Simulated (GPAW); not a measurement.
Runs of GPAW 26.7.0 on WS. Symmetry: Pm-3m, No. 221, cubic system. Conventional cell: a = 3.008 Å, b = 3.008 Å, c = 3.008 Å, α = 90.00°, β = 90.00°, γ = 90.00°. W (site symmetry m-3m) is surrounded by 8 S at 2.60 Å. Around S (site symmetry m-3m) lie 8 W at 2.60 Å. The cell was built by a generator and needn't be a form met in nature.

| task | level | potentials or basis | cell | optimizer | fmax | max steps | convergence | gap on the mesh (eV) | pressure (GPa) | relaxed volume (Å³/atom) |
| --- | --- | --- | --- | --- | --- | --- | --- | --- | --- | --- |
| relaxation of cell and atoms | PBEsol+D3 | PAW data sets generated in the run's folder for this functional, pw | relaxed | BFGS | 0.02 eV/Å | 60 | density=1e-05 forces=0.0001 | none | 0.0 | 12.95 |
| relaxation of cell and atoms | PBEsol+D4 | PAW data sets generated in the run's folder for this functional, pw | relaxed | BFGS | 0.02 eV/Å | 60 | density=1e-05 forces=0.0001 | none | 0.0 | 12.99 |
| relaxation of cell and atoms | PBEsol+D3(BJ)+ATM | PAW data sets generated in the run's folder for this functional, pw | relaxed | BFGS | 0.02 eV/Å | 60 | density=1e-05 forces=0.0001 | none | 0.0 | (b) |
| relaxation of cell and atoms | PBEsol+D3(BJ) | PAW data sets generated in the run's folder for this functional, pw | relaxed | BFGS | 0.02 eV/Å | 60 | density=1e-05 forces=0.0001 | none | 0.0 | 12.83 |
| single point | PBE | GPAW PAW data sets (gpaw-data 1.2.1), pw | as given | - | - | - | - | none | (a) | - |

Alike in all rows: no spin polarisation; k mesh 9 × 9 × 9; cutoff (eV) 600; smearing fermi-dirac 0.05 eV.

Estimate the missing entries.

(a) 0.1; (b) 12.90.

Caveats: the real-space grid changes only in steps as the cell moves (some runs); pairwise dispersion overbinds metals, which lowers pressure and volume (some runs).

A k mesh can miss the band edges, and the runs leave out spin-orbit coupling on W.

A gap of «none» marks a metal or a gap under the smearing width.

Run times: 5 timed runs behind this (inputs of 2 atoms) needed 14 to 61 s of wall time each (median 57 s), on one thread of Arm Neoverse V1. Of these: PBE single point, 14 s; PBEsol+D3 cell relaxation, 57 s; PBEsol+D3(BJ) cell relaxation, 57 s; PBEsol+D4 cell relaxation, 61 s. The times give a sense of scale, and aren't a controlled comparison. The hosts were shared with other jobs.
